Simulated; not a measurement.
I need vertical energies of changing the electron count of AlH5SSi2, SMILES [SiH3][SiH]1[AlH][S]1. Use the program's Python interface. Settings (for the species named): PBE, def2-SVPD basis, multiplicity 1.

Input file `alh5ssi2.xyz`:
```text
9

Si   -0.58590    1.34570    0.11590
Si    0.46290   -0.30940   -0.84120
Al    0.84910   -2.09620    0.60250
S    -0.68490   -2.02450   -1.00840
H    -1.48760    2.03100   -0.91910
H    -1.46740    0.89210    1.20000
H     0.35780    2.36710    0.63790
H     1.37580   -0.06010   -2.00950
H     1.26880   -2.19210    2.20480
```

`alh5ssi2_ip.py`:
```python
"""Vertical ionisation energy and electron affinity of AlH5SSi2."""

import dft

BASIS_SET = "def2-SVPD"
XC = "pbe"


def total_energy(molecule, charge=0, unpaired=0):
    calc = (
        molecule.calculation()
        .basis(gaussian=BASIS_SET)
        .functional(XC)
    )
    if charge:
        calc = calc.charge(charge)
    if unpaired:
        calc = calc.spin("collinear", total=unpaired)
    report = calc.run(threads=1, backend="cpu").report
    if report["published_state_doubts"]:
        print("  doubts:", report["published_state_doubts"])
    return report["free_energy_ev"]


def main() -> None:
    alh5ssi2 = dft.Crystal.molecule_from_extxyz("alh5ssi2.xyz")

    # delta-SCF style differences, no relaxation
    parent = total_energy(alh5ssi2, 0, 0)
    cation = total_energy(alh5ssi2, 1, 1)
    print(f"E(N)   = {parent:.5f} eV")
    print(f"E(N-1) = {cation:.5f} eV  (1 unpaired)")
    print(f"vertical ionisation energy {cation - parent:.3f} eV")
    anion = total_energy(alh5ssi2, -1, 1)
    print(f"E(N+1) = {anion:.5f} eV  (1 unpaired)")
    print(f"vertical electron affinity {parent - anion:.3f} eV" + ("" if anion < parent else " (unbound in this basis)"))
    print(f"fundamental gap IP - EA = {cation + anion - 2 * parent:.3f} eV")


if __name__ == "__main__":
    main()
```

Output of `python alh5ssi2_ip.py`:
```text
E(N)   = -33241.82695 eV
E(N-1) = -33234.13189 eV  (1 unpaired)
vertical ionisation energy 7.695 eV
E(N+1) = -33243.09083 eV  (1 unpaired)
vertical electron affinity 1.264 eV
fundamental gap IP - EA = 6.431 eV
```

At this unrelaxed geometry removing an electron costs 7.70 eV and adding one releases 1.26 eV.

Caveats:
- Total energies depend on the basis set; only differences at equal settings carry meaning.
- The geometry is a force-field or estimated start, not a minimum of this method, and the basis set is short of its limit. All parts are taken at fixed geometry, without zero-point energy. At an unrelaxed start these energies can be a whole eV from those at the minimum, and a small affinity can change sign.
- Wall time of the script: 30 s on 1 thread of Arm Neoverse V1, with other jobs on the host, peak memory 0.31 GiB.
